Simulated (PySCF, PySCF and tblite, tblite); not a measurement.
# C₄H₈B₂F₃−: a path driven as rotation about a bond, and NMR exchange, part 2 of 2

PySCF and tblite. Atoms count from 0. The steps go on from the part before.

## Step 10: Single-point energy, minimum 1: PBE0/pcSseg-1 in benzene

What the job is given:

```
{"job": {"kind": "sp", "xc": "PBE0", "basis": "pcSseg-1", "solvent": "benzene", "pop": false}, "charge": -1, "multiplicity": 1}
C     -1.849005    -0.659273     0.019735
C     -1.467833     0.783744    -0.303796
B      0.129937     1.084224    -0.203052
C      0.879530     0.477846     1.071329
F      0.661976     0.906451     2.376378
C      1.756347    -0.479139     0.807615
B      1.764806    -0.710246    -0.764876
F      1.284385    -1.903647    -1.274248
F      2.897208    -0.358492    -1.479657
H     -2.922641    -0.835310    -0.097930
H     -1.573723    -0.897355     1.045363
H     -1.311451    -1.342620    -0.633501
H     -2.002013     1.446473     0.386930
H     -1.840946     1.027229    -1.305280
H      0.430920     2.204110    -0.488455
H      0.773589     0.280384    -1.093462
H      2.354337    -0.981366     1.560900
```

The program printed:

```text
coarse grid: 14736 points
cycle   1  E = -505.8783621626  dE =  7.556e-01  |g| = 8.530e-01  |ddm| = 3.605e+00
cycle   2  E = -505.8244747041  dE =  5.389e-02  |g| = 1.086e+00  |ddm| = 1.586e+00
cycle   3  E = -506.0165965190  dE = -1.921e-01  |g| = 9.763e-02  |ddm| = 8.227e-01
cycle   4  E = -506.0187134813  dE = -2.117e-03  |g| = 3.474e-02  |ddm| = 1.219e-01
cycle   5  E = -506.0189747989  dE = -2.613e-04  |g| = 1.151e-02  |ddm| = 3.917e-02
cycle   6  E = -506.0190014290  dE = -2.663e-05  |g| = 3.114e-03  |ddm| = 1.008e-02
cycle   7  E = -506.0190033436  dE = -1.915e-06  |g| = 9.473e-04  |ddm| = 2.911e-03
final grid: 145040 points
cycle   8  E = -506.0836972327  dE = -6.442e-05  |g| = 9.032e-03  |ddm| = 3.710e-02
cycle   9  E = -506.0836866697  dE =  1.056e-05  |g| = 1.189e-02  |ddm| = 1.713e-02
cycle  10  E = -506.0837155652  dE = -2.890e-05  |g| = 1.292e-03  |ddm| = 9.297e-03
cycle  11  E = -506.0837158047  dE = -2.395e-07  |g| = 3.207e-04  |ddm| = 1.158e-03
cycle  12  E = -506.0837158217  dE = -1.694e-08  |g| = 9.810e-05  |ddm| = 3.034e-04
cycle  13  E = -506.0837158238  dE = -2.152e-09  |g| = 3.369e-05  |ddm| = 1.037e-04
cycle  14  E = -506.0837158241  dE = -2.598e-10  |g| = 9.798e-06  |ddm| = 3.190e-05
converged SCF energy = -506.0837158241
```

Run time: 15 s. Hardware: 1 thread of Arm Neoverse V1, shared host; peak memory 0.72 GiB.

Key values: HOMO -4.77 eV, LUMO 2.83 eV.

Single-point energy, saddle of leg 2: PBE0/pcSseg-1 in benzene:

What the job is given:

```
{"job": {"kind": "sp", "xc": "PBE0", "basis": "pcSseg-1", "solvent": "benzene", "pop": false}, "charge": -1, "multiplicity": 1}
C     -1.922527    -0.655257    -0.059545
C     -1.570632     0.826825    -0.153296
B      0.045631     1.097512    -0.307859
C      0.866512     0.482005     0.925439
F      0.665490     0.963589     2.206170
C      1.846958    -0.416721     0.787925
B      2.134461    -1.037136    -0.591353
F      1.379222    -1.939076    -1.226930
F      3.343112    -0.954160    -1.184020
H     -3.004971    -0.824918    -0.011666
H     -1.470624    -1.092653     0.829778
H     -1.528881    -1.188225    -0.923159
H     -1.961132     1.331122     0.738021
H     -2.108340     1.256655    -1.007321
H      0.276302     2.284145    -0.366975
H      0.529079     0.545173    -1.290160
H      2.480341    -0.678879     1.634953
```

The program printed:

```text
coarse grid: 14736 points
cycle   1  E = -505.8584472748  dE =  7.562e-01  |g| = 8.636e-01  |ddm| = 3.549e+00
cycle   2  E = -505.8070655342  dE =  5.138e-02  |g| = 1.079e+00  |ddm| = 1.582e+00
cycle   3  E = -506.0137954323  dE = -2.067e-01  |g| = 1.052e-01  |ddm| = 8.082e-01
cycle   4  E = -506.0161419972  dE = -2.347e-03  |g| = 3.356e-02  |ddm| = 1.076e-01
cycle   5  E = -506.0163513133  dE = -2.093e-04  |g| = 1.289e-02  |ddm| = 3.329e-02
cycle   6  E = -506.0163843442  dE = -3.303e-05  |g| = 2.768e-03  |ddm| = 1.207e-02
cycle   7  E = -506.0163858537  dE = -1.509e-06  |g| = 8.310e-04  |ddm| = 3.106e-03
final grid: 145040 points
cycle   8  E = -506.0820616886  dE = -6.843e-05  |g| = 8.855e-03  |ddm| = 3.378e-02
cycle   9  E = -506.0820491151  dE =  1.257e-05  |g| = 1.187e-02  |ddm| = 1.769e-02
cycle  10  E = -506.0820805369  dE = -3.142e-05  |g| = 1.260e-03  |ddm| = 9.636e-03
cycle  11  E = -506.0820808160  dE = -2.790e-07  |g| = 2.887e-04  |ddm| = 9.403e-04
cycle  12  E = -506.0820808324  dE = -1.641e-08  |g| = 1.143e-04  |ddm| = 2.998e-04
cycle  13  E = -506.0820808354  dE = -3.007e-09  |g| = 3.102e-05  |ddm| = 1.195e-04
cycle  14  E = -506.0820808356  dE = -1.867e-10  |g| = 9.197e-06  |ddm| = 3.278e-05
converged SCF energy = -506.0820808356
```

Run time: 14 s. Hardware: 1 thread of Arm Neoverse V1, shared host; peak memory 0.72 GiB.

In short: HOMO -4.71 eV, LUMO 1.89 eV.

## Step 11: The path in numbers

What the job is given:

```
{"job": {"smiles": "CC[BH2-]/C(F)=C\\B(F)F", "charge": -1, "mult": 1, "motion": "rotation", "what": "aryl or vinyl borane", "atoms": [6, 5], "drives": [{"terms": [["t", [7, 6, 5, 3], 0.25], ["t", [7, 6, 5, 16], 0.25], ["t", [8, 6, 5, 3], 0.25], ["t", [8, 6, 5, 16], 0.25]], "by": 180, "n": 12}], "study": "path", "level": {"kind": "nmr", "xc": "PBE0", "basis": "pcSseg-1", "solvent": "benzene"}, "fields": [80, 100, 600], "first": 0, "seed": 110, "kind": "path"}, "charge": -1, "multiplicity": 1}
C     -1.722765    -0.607173    -0.391487
C     -1.499673     0.872631    -0.105132
B      0.074133     1.364557    -0.330584
C      0.923539     0.628136     0.800307
F      0.852365     1.208841     2.050146
C      1.660872    -0.511318     0.804271
B      1.965739    -1.431951    -0.345226
F      2.690989    -2.562610    -0.134024
F      1.649607    -1.333651    -1.636589
H     -2.774895    -0.895631    -0.280244
H     -1.129059    -1.220686     0.285557
H     -1.407752    -0.842054    -1.406286
H     -1.828107     1.086761     0.917545
H     -2.147916     1.455579    -0.768097
H      0.139276     2.559206    -0.148048
H      0.466015     1.058346    -1.422984
H      2.080636    -0.816952     1.764619
```

The program printed:

```text
stationary points (kcal/mol above the start)
  n  kind          group   xTB      DFT    lowest mode
  0  minimum      C1       0.00     0.00      26.1
  1  saddle       C1       4.60     5.15    -127.6
  2  intermediate C1      -0.25     3.59      62.4
  3  saddle       C1       4.41     4.95    -107.2
  4  minimum      C1       0.00     0.00      25.8

GFN2-xTB energies: T/K, barrier G, reaction G (kcal/mol), k forward, k back (1/s)
 150.00     4.05     0.00   4.85e+06   4.87e+06
 200.00     4.15     0.00   1.39e+08   1.39e+08
 250.00     4.26     0.00   1.07e+09   1.07e+09
 298.15     4.38     0.00   4.06e+09   4.06e+09
 350.00     4.52     0.00   1.15e+10   1.15e+10
 400.00     4.65    -0.00   2.44e+10   2.44e+10
 500.00     4.95    -0.00   7.18e+10   7.17e+10

PBE0/pcSseg-1 + D3(BJ), IEF-PCM benzene energies: T/K, barrier G, reaction G (kcal/mol), k forward, k back (1/s)
 150.00     4.60     0.00   7.75e+05   7.78e+05
 200.00     4.70     0.00   3.52e+07   3.53e+07
 250.00     4.81     0.00   3.56e+08   3.56e+08
 298.15     4.93     0.00   1.61e+09   1.61e+09
 350.00     5.07     0.00   5.23e+09   5.23e+09
 400.00     5.20    -0.00   1.23e+10   1.23e+10
 500.00     5.50    -0.00   4.14e+10   4.14e+10
```

Barriers by level (kcal/mol; entropies in cal/(mol K)). Zero-point and thermal terms come from xTB in every row. ΔG‡ leaves symmetry out; the rate counts equivalent paths (a factor of 2) and all 2 saddles; effective ΔG‡, where given, is the barrier that would give that rate by Eyring's equation alone:

| level | ΔE‡ | with zero-point | ΔH‡ | ΔS‡ | ΔG‡ (298 K) | ΔE of reaction | k at 298 K (1/s) | effective ΔG‡ |
| --- | --- | --- | --- | --- | --- | --- | --- | --- |
| GFN2-xTB | 4.60 | 3.87 | 3.45 | -3.1 | 4.38 | 0.00 | 4.1e+09 | 4.35 |
| PBE0/pcSseg-1 + D3(BJ), IEF-PCM benzene | 5.15 | 4.42 | 4.00 | -3.1 | 4.93 | 0.00 | 1.6e+09 | 4.89 |

Sites that the driver pairs across this motion, and where their lines would merge (no couplings; faster rotations or exchange between molecules can average them sooner):

| nucleus | sites: shielding (ppm) | proton frequency (MHz) | spread (Hz) | coalescence (K) | lines at 298 K |
| --- | --- | --- | --- | --- | --- |
| 19F | F7: 261.9; F8: 268.4 | 80 | 490 | 105 | 1 |
| 19F | F7: 261.9; F8: 268.4 | 100 | 613 | 106 | 1 |
| 19F | F7: 261.9; F8: 268.4 | 600 | 3679 | 115 | 1 |

## Step 12: Summary of results

What follows sums up all 2 parts.

```
                                         quantity                              value
barrier (PBE0/pcSseg-1 + D3(BJ), IEF-PCM benzene)   ΔE‡ 5.2, ΔG‡(298 K) 4.9 kcal/mol
                               barrier (GFN2-xTB)                   ΔE‡ 4.6 kcal/mol
                                    rate at 298 K                        1.6e+09 s⁻¹
                                  end of the path  the start, renumbered or mirrored
                            coalescence of 19F F7                   115 K at 600 MHz
```

What this shows: The barrier is 5.2 kcal/mol at the DFT level (xTB: 4.6); with thermal terms and the count of paths the DFT value gives a rate of 1.6e+09 s⁻¹ at 298 K. An error of 1.4 kcal/mol changes that rate tenfold. The 19F lines of F7 and its partners, 3679 Hz apart at 600 MHz, merge at 115 K, so by this path alone the exchange at 298 K is fast for them; other paths were not followed.
